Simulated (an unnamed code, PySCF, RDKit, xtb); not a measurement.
# Solving C2H3BSn, step by step, part 2 of 2

Only the formula C2H3BSn is given. Aim: find the structure of lowest free energy at 298.15 K, then its properties.

xtb, the unnamed code and PySCF; isolated molecules. The steps go on from the part before.

## Step 11: c243a at CCSD(T)/def2-TZVP

Input file input.yaml:

```yaml
crystal:
  periodic: [false, false, false]
  atoms:
    - {symbol: C, position_ang: [-0.951898, -0.338214, 0.241355]}
    - {symbol: C, position_ang: [-1.134668, 0.587298, 1.267076]}
    - {symbol: B, position_ang: [-0.337308, -0.904792, -0.871271]}
    - {symbol: Sn, position_ang: [0.795468, 1.025426, -0.191183]}
    - {symbol: H, position_ang: [-1.914045, 1.356504, 1.189877]}
    - {symbol: H, position_ang: [-0.846451, 0.340223, 2.297100]}
    - {symbol: H, position_ang: [-0.234214, -1.725819, -1.724375]}
basis:
  gaussian:
    orbitals: def2-TZVP
correlation:
  method: ccsd_t
  frozen_orbitals: {H: 0, B: 1, C: 1, Sn: 4}
```

Command:

```bash
$ dft run input.yaml --threads 2 --pin off --max-ram 4350MiB --events-out events.jsonl --progress --plain --runs-dir runs
```

Log, cut to the lines that bear on the results:

```text
Warning: RAYON_NUM_THREADS=2 ignored (pool sized by the plan → 2); use --threads N
Functional definition: HF
  name "HF"
[...]
1218 factors; integrals over basis functions are off by at most 1.2e-3 eV
[...]
mean field -8584.75962361 eV, -315.4840972086 hartree, gradient 2.1e-6 eV, S^2 0.000000; 0 other end points of the search recorded, 0 dependent functions left out
7 core orbitals not correlated: weight in the atoms' cores, before any rotation towards them, 1.000 or more for the frozen orbitals, at most 0.000 for the correlated occupied ones
reference -8584.75962361 eV, -315.4840972086 hartree; 14, 14 occupied and 140, 140 virtual orbitals, 1218 factors
second order -19.96898756 eV of doubles, -0.00000000 eV of singles
cycle   1  -19.26149067 eV  change    7.1e-1 eV  update   1.3e-1
[...]
cycle  11  -20.00024585 eV  change   -8.2e-6 eV  update   2.3e-5
perturbative correction -1.02279151 eV, -0.0375868949 hartree
Total energy: -8605.78266098 eV, -316.2566795820 hartree
```

Run time: 47 s. Hardware: 2 threads of Arm Neoverse V2, shared host; peak memory 1.4 GiB.

## Step 12: Putting it together

Energies in kcal/mol from c734a; G adds the thermal terms to the CCSD(T)/def2-TZVP energy. The columns left of the relaxed level are at the tight-binding geometries.

```
label                  SMILES     spin  GFN2-xTB  HF/STO-3G  r2SCAN-D4/def2-SVP  B3LYP-D3(BJ)/def2-SVP  HF/def2-TZVP  MP2/def2-TZVP  CCSD(T)/def2-TZVP    G  share at equilibrium     T1
c734a  [CH]1[B]2[CH2][Sn]12 ‡  singlet       0.0        0.0                 0.0                    0.0           0.0            0.0                0.0  0.0               100.0 %  0.017
c243a  [BH]1[C]2[CH2][Sn]12 ‡  singlet      -3.1        8.2                 8.2                    7.7           9.8            7.0                8.1  7.4               < 0.1 %  0.018
c368a    [BH2][C]1[CH][Sn]1 ‡  singlet      -7.5        7.4                16.7                    8.9           7.2            9.6                9.8  7.6               < 0.1 %  0.015
```

‡ marks the bonded skeleton alone, with all bonds drawn single: no Lewis structure was assigned that passes a check against the bond lengths.

Lowest found: c734a, `[CH]1[B]2[CH2][Sn]12` ‡, a singlet of point group Cs. Angles: C1–B3–C2 142.5°, C1–B3–Sn4 64.9°, C2–B3–Sn4 77.6°, B3–C1–Sn4 79.0°, C1–Sn4–B3 36.1°, B3–C1–H5 146.2°, Sn4–C1–H5 134.7°, B3–C2–H6 121.2°, B3–C2–H7 121.2°, H6–C2–H7 113.0°.

```xyz
7

C    -1.3841   -0.4221   -0.9634
C    -0.3433    0.3487    1.4415
B    -1.2815   -0.1434    0.4119
Sn    0.6607    0.2736   -0.8358
H    -2.0215   -0.7750   -1.7671
H     0.1535   -0.3407    2.1343
H    -0.4101    1.3720    1.8292
```

‡ marks the bonded skeleton alone, with all bonds drawn single: no Lewis structure was assigned that passes a check against the bond lengths.

## Step 13: Density, orbitals and dipole (PBE0/def2-TZVPD)

Input file input.yaml:

```yaml
basis:
  gaussian: {orbitals: def2-TZVPD}
crystal:
  periodic: [false, false, false]
  atoms:
    - {symbol: C, position_ang: [-1.384097, -0.422118, -0.963421]}
    - {symbol: C, position_ang: [-0.343318, 0.348697, 1.441508]}
    - {symbol: B, position_ang: [-1.281546, -0.143412, 0.411905]}
    - {symbol: Sn, position_ang: [0.660651, 0.273587, -0.835754]}
    - {symbol: H, position_ang: [-2.021490, -0.775020, -1.767114]}
    - {symbol: H, position_ang: [0.153466, -0.340657, 2.134288]}
    - {symbol: H, position_ang: [-0.410127, 1.372002, 1.829228]}
hamiltonian: {xc: pbe0}
output: {forces: true, orbitals: {seedname: orbitals}}
```

Command:

```bash
$ dft run input.yaml --threads 2 --pin off --max-ram 4350MiB --events-out events.jsonl --progress --plain --runs-dir runs
```

Log, cut to the lines that bear on the results:

```text
Warning: RAYON_NUM_THREADS=2 ignored (pool sized by the plan → 2); use --threads N
Functional definition: PBE0
  name "PBE0"
[...]
1154 factors; their error is unknown
[...]
mean field -8627.02678681 eV, -317.0373868066 hartree, gradient 4.1e-5 eV, S^2 0.000000; 0 other end points of the search recorded, 0 dependent functions left out
[...]
reference -8627.02682274 eV, -317.0373881267 hartree; 21, 21 occupied and 173, 173 virtual orbitals, 1154 factors
[...]
Atom 2 at    -1.281546    -0.143412     0.411905 Å, force     0.300116     0.043261    -0.310630 eV/Å
Atom 3 at     0.660651     0.273587    -0.835754 Å, force    -0.721752    -0.168828     0.386397 eV/Å
Atom 4 at    -2.021490    -0.775020    -1.767114 Å, force     0.213614     0.115355     0.252716 eV/Å
Atom 5 at     0.153466    -0.340657     2.134288 Å, force    -0.143088     0.201143    -0.216628 eV/Å
Atom 6 at    -0.410127     1.372002     1.829228 Å, force     0.022451    -0.301994    -0.126811 eV/Å
Dipole moment:     0.310843     0.084857    -0.098007 e Å
```

Wall time 5.4 s (2 threads of Arm Neoverse V2, shared host).

## Step 14: Frequencies after a tight-binding relaxation (GFN2-xTB)

Input file start.xyz:

```xyz
7
c734a
C     -1.384097    -0.422118    -0.963421
C     -0.343318     0.348697     1.441508
B     -1.281546    -0.143412     0.411905
Sn     0.660651     0.273587    -0.835754
H     -2.021490    -0.775020    -1.767114
H      0.153466    -0.340657     2.134288
H     -0.410127     1.372002     1.829228
```

Command:

```bash
$ xtb start.xyz --gfn 2 --ohess tight
```

Log, cut to the lines that bear on the results:

```text
[...]
         ::                     SUMMARY                     ::
         :::::::::::::::::::::::::::::::::::::::::::::::::::::
         :: total energy              -9.051736376827 Eh    ::
         :: gradient norm              0.000299130316 Eh/a0 ::
         :: HOMO-LUMO gap              2.612924750000 eV    ::
         ::.................................................::
         :: SCC energy                -9.171110015736 Eh    ::
         :: -> isotropic ES            0.023297415950 Eh    ::
         :: -> anisotropic ES          0.005743304779 Eh    ::
         :: -> anisotropic XC          0.001510261960 Eh    ::
         :: -> dispersion             -0.003895978631 Eh    ::
         :: repulsion energy           0.119373638909 Eh    ::
         :: add. restraining           0.000000000000 Eh    ::
         :: total charge              -0.000000000000 e     ::
         :::::::::::::::::::::::::::::::::::::::::::::::::::::
[...]
          | TOTAL ENERGY               -9.051736376827 Eh   |
          | TOTAL ENTHALPY             -9.003842563483 Eh   |
          | TOTAL FREE ENERGY          -9.038330177163 Eh   |
          | GRADIENT NORM               0.000299116330 Eh/α |
[...]
```

## Step 15: Electronic excitations (TD-CAM-B3LYP/def2-SVPD)

An in-house driver calls PySCF's response routines at TD-CAM-B3LYP/def2-SVPD; it has no typed input.

Log:

```text
coarse grid: 30984 points
cycle   1  E = -314.6142141693  dE = -2.038e+01  |g| = 2.837e+00  |ddm| = 1.122e+01
cycle   2  E = -260.6187438311  dE =  5.400e+01  |g| = 1.044e+01  |ddm| = 9.409e+01
cycle   3  E = -316.8401370479  dE = -5.622e+01  |g| = 6.449e-01  |ddm| = 9.408e+01
cycle   4  E = -316.7865449551  dE =  5.359e-02  |g| = 7.242e-01  |ddm| = 1.754e+00
cycle   5  E = -316.9560518534  dE = -1.695e-01  |g| = 9.682e-02  |ddm| = 8.579e-01
cycle   6  E = -316.9582907995  dE = -2.239e-03  |g| = 4.795e-02  |ddm| = 1.525e-01
cycle   7  E = -316.9589959655  dE = -7.052e-04  |g| = 1.052e-02  |ddm| = 6.166e-02
cycle   8  E = -316.9590499023  dE = -5.394e-05  |g| = 3.749e-03  |ddm| = 2.679e-02
cycle   9  E = -316.9590601426  dE = -1.024e-05  |g| = 1.389e-03  |ddm| = 1.344e-02
cycle  10  E = -316.9590611277  dE = -9.852e-07  |g| = 4.796e-04  |ddm| = 2.682e-03
final grid: 63784 points
cycle  11  E = -316.9590653489  dE = -1.874e-07  |g| = 3.544e-04  |ddm| = 1.701e-03
cycle  12  E = -316.9590653665  dE = -1.754e-08  |g| = 4.682e-04  |ddm| = 1.083e-03
cycle  13  E = -316.9590654363  dE = -6.982e-08  |g| = 7.426e-05  |ddm| = 5.676e-04
cycle  14  E = -316.9590654413  dE = -5.012e-09  |g| = 6.046e-05  |ddm| = 1.945e-04
cycle  15  E = -316.9590654443  dE = -3.031e-09  |g| = 1.160e-05  |ddm| = 2.034e-04
cycle  16  E = -316.9590654444  dE = -4.536e-11  |g| = 3.007e-06  |ddm| = 2.858e-05
converged SCF energy = -316.9590654444

Static polarisability (au): isotropic 81.040, principal 58.073 84.396 100.652

Singlet excitations
state   eV       nm        f      main configurations
  1   3.4459    359.8   0.00172   H-1->L 0.83, H-2->L 0.16
  2   3.9235    316.0   0.02480   H-2->L 0.82, H-1->L 0.16
  3   3.9424    314.5   0.02022   H->L 0.91
  4   5.0888    243.6   0.00050   H->L+1 0.92
  5   5.3229    232.9   0.02104   H->L+2 0.84, H->L+4 0.10
  6   5.4830    226.1   0.02732   H-1->L+1 0.49, H-1->L+2 0.24, H-2->L+2 0.16
  7   5.5267    224.3   0.02433   H-2->L+1 0.80, H-1->L+2 0.13
  8   6.1782    200.7   0.09198   H-1->L+2 0.52, H-1->L+1 0.20, H->L+5 0.12

Triplet excitations (Tamm-Dancoff, eV): 2.9244 3.0102 3.2686
```

The roots found:

```
excited state  energy (eV)  strength
            1        3.446    0.0017
            2        3.924    0.0248
            3        3.942    0.0202
            4        5.089    0.0005
            5        5.323    0.0210
            6        5.483    0.0273
            7        5.527    0.0243
            8        6.178    0.0920
```

## Step 16: The cation at the same geometry (PBE0/def2-TZVPD)

input.yaml, as its differences from that of step 13:

```diff
@@ -1,3 +1 @@
-basis:
-  gaussian: {orbitals: def2-TZVPD}
 crystal:
@@ -12,3 +10,6 @@
     - {symbol: H, position_ang: [-0.410127, 1.372002, 1.829228]}
-hamiltonian: {xc: pbe0}
-output: {forces: true, orbitals: {seedname: orbitals}}
+basis:
+  gaussian: {orbitals: def2-TZVPD}
+total_charge: 1
+magnetization: {spin_polarized: true, initial_magnetization: 1}
+hamiltonian: {xc: {name: PBE0}}
```

Command:

```bash
$ dft run input.yaml --threads 2 --pin off --max-ram 4350MiB --events-out events.jsonl --progress --plain --runs-dir runs
```

Log, cut to the lines that bear on the results:

```text
Warning: RAYON_NUM_THREADS=2 ignored (pool sized by the plan → 2); use --threads N
[... 2 set-up lines as earlier in the session ...]
[...]
1154 factors; their error is unknown
[...]
mean field -8618.38236902 eV, -316.7197103120 hartree, gradient 1.4e-6 eV, S^2 0.753706; 4 other end points of the search recorded, 0 dependent functions left out
reference -8618.38240236 eV, -316.7197115372 hartree; 21, 20 occupied and 173, 174 virtual orbitals, 1154 factors
Total energy: -8618.38240236 eV, -316.7197115372 hartree
```

Run time: 27 s. Hardware: 2 threads of Arm Neoverse V2, shared host; peak memory 0.73 GiB.

Difference from the parent: 8.64 eV.

## Step 17: The anion at the same geometry (PBE0/def2-TZVPD)

input.yaml, as its differences from that of step 16:

```diff
@@ -12,4 +12,5 @@
   gaussian: {orbitals: def2-TZVPD}
-total_charge: 1
+total_charge: -1
 magnetization: {spin_polarized: true, initial_magnetization: 1}
 hamiltonian: {xc: {name: PBE0}}
+scf: {lower_state_search: "off"}
```

Command:

```bash
$ dft run input.yaml --threads 2 --pin off --max-ram 4350MiB --events-out events.jsonl --progress --plain --runs-dir runs
```

Log, cut to the lines that bear on the results:

```text
Warning: RAYON_NUM_THREADS=2 ignored (pool sized by the plan → 2); use --threads N
[... 2 set-up lines as earlier in the session ...]
[...]
1154 factors; their error is unknown
[...]
mean field -8627.53898553 eV, -317.0562097624 hartree, gradient 6.8e-6 eV, S^2 0.754968; 0 other end points of the search recorded, 0 dependent functions left out
reference -8627.53902280 eV, -317.0562111318 hartree; 22, 21 occupied and 172, 173 virtual orbitals, 1154 factors
Total energy: -8627.53902280 eV, -317.0562111318 hartree
Checks for a lower state left out: stability, starts, cluster_reference, orbital_swaps, neighbouring_geometries, increment
```

Wall time 5.1 s (2 threads of Arm Neoverse V2, shared host).

Parent less the species with the added electron: 0.51 eV.

## Step 18: The triplet at the same geometry (PBE0/def2-TZVPD)

input.yaml, as its differences from that of step 17:

```diff
@@ -1 +1,4 @@
+basis:
+  gaussian:
+    orbitals: def2-TZVPD
 crystal:
@@ -10,7 +13,6 @@
     - {symbol: H, position_ang: [-0.410127, 1.372002, 1.829228]}
-basis:
-  gaussian: {orbitals: def2-TZVPD}
-total_charge: -1
-magnetization: {spin_polarized: true, initial_magnetization: 1}
-hamiltonian: {xc: {name: PBE0}}
-scf: {lower_state_search: "off"}
+magnetization:
+  spin_polarized: true
+  initial_magnetization: 2
+hamiltonian:
+  xc: {name: PBE0}
```

Command:

```bash
$ dft run input.yaml --threads 2 --pin off --max-ram 4350MiB --events-out events.jsonl --progress --plain --runs-dir runs
```

Log, cut to the lines that bear on the results:

```text
Warning: RAYON_NUM_THREADS=2 ignored (pool sized by the plan → 2); use --threads N
[... 2 set-up lines as earlier in the session ...]
[...]
1154 factors; their error is unknown
[...]
mean field -8624.23624269 eV, -316.9348362016 hartree, gradient 3.5e-6 eV, S^2 2.009009; 4 other end points of the search recorded, 0 dependent functions left out
reference -8624.23628008 eV, -316.9348375756 hartree; 22, 20 occupied and 172, 174 virtual orbitals, 1154 factors
Total energy: -8624.23628008 eV, -316.9348375756 hartree
```

Wall time 27 s (2 threads of Arm Neoverse V2, shared host); peak memory 0.74 GiB.

It lies 2.79 eV above the singlet.

## Step 19: Stability of the closed-shell solution (PBE0/def2-SVP)

start.xyz, as its differences from that of step 14:

```diff
@@ -1,3 +1,3 @@
 7
-c734a
+C2H3BSn
 C     -1.384097    -0.422118    -0.963421
```

Input file input.py:

```python
from pyscf import gto, dft

system = gto.M(
    atom='start.xyz',
    max_memory=3100,
    ecp={'Sn': 'def2-svp'},
    basis='def2-svp',
    verbose=3,
    charge=0,
)

myscf = dft.RKS(system, xc='pbe0')
myscf = myscf.density_fit(auxbasis='def2-universal-jkfit')
myscf.max_cycle = 100
myscf.grids.level = 3
myscf.kernel()
if not myscf.converged:
    myscf = myscf.newton().run(myscf.mo_coeff, myscf.mo_occ)

energy = myscf.e_tot
print('E(%s) = %.9f' % ('PBE0', energy))
mo_i, mo_e, stable_i, stable_e = myscf.stability(internal=True, external=True, return_status=True)
print('stable: internal', stable_i, 'external', stable_e)
```

Command:

```bash
$ OMP_NUM_THREADS=2 python input.py
```

Log:

```text
converged SCF energy = -316.91854790699
E(PBE0) = -316.918547907
<class 'pyscf.df.df_jk.DFRKS'> wavefunction is stable in the internal stability analysis
<class 'pyscf.df.df_jk.DFRKS'> wavefunction is stable in the real -> complex stability analysis
<class 'pyscf.df.df_jk.DFRKS'> wavefunction is stable in the RHF/RKS -> UHF/UKS stability analysis
stable: internal True external True
```

## Step 20: What came out

What follows sums up all 2 parts.

| quantity | value |
| --- | --- |
| lowest structure found | [CH]1[B]2[CH2][Sn]12 ‡, singlet, Cs |
| next finalist | [BH]1[C]2[CH2][Sn]12 ‡, singlet, 7.4 kcal/mol higher in G |
| share at equilibrium, among the finalists | 100.0 % |
| funnel | 48 starts, 29 minima at GFN2-xTB, 17 screening runs, 1 rescued, 3 relaxed, 3 ranked |
| harmonic wavenumbers, lowest and highest (B3LYP-D3(BJ)/def2-SVP) | 237 and 3303 cm⁻¹ |
| rotational constants, same geometry | 0.2893, 0.1359, 0.09422 cm⁻¹ |
| dipole moment (PBE0/def2-TZVPD) | 1.62 D |
| HOMO energy (PBE0/def2-TZVPD) | -6.85 eV |
| LUMO energy (PBE0/def2-TZVPD) | -2.12 eV |
| HOMO–LUMO gap (PBE0/def2-TZVPD) | 4.73 eV |
| lowest excitation (TD-CAM-B3LYP/def2-SVPD) | 3.45 eV (f = 0.002) |
| strongest of the states computed, same level | 6.18 eV (f = 0.092) |
| lowest triplet excitation, same level, Tamm-Dancoff | 2.92 eV |
| vertical ionisation energy | 8.64 eV |
| vertical electron affinity | 0.51 eV |
| vertical triplet less singlet | +2.79 eV |

The search ends on `[CH]1[B]2[CH2][Sn]12` ‡. Among the finalists first place is clear (7.4 kcal/mol); structures outside the list aren't covered. HF/STO-3G, r2SCAN-D4/def2-SVP, B3LYP-D3(BJ)/def2-SVP, HF/def2-TZVP and MP2/def2-TZVP already put its bonding pattern lowest among the structures in one piece; GFN2-xTB favours the singlet [BH2][C][C][SnH] ‡ (c595, not a finalist). Spin-orbit coupling, which matters for elements this heavy, is left out. The search is not exhaustive (a finite list of starts, one conformer a finalist), so a lower isomer can't be ruled out. Patterns outside the rules of the enumeration were met only by chance. The lowest isomer need not be the one that is made and kept in a bottle, which depends on barriers.

‡ marks the bonded skeleton alone, with all bonds drawn single: no Lewis structure was assigned that passes a check against the bond lengths.
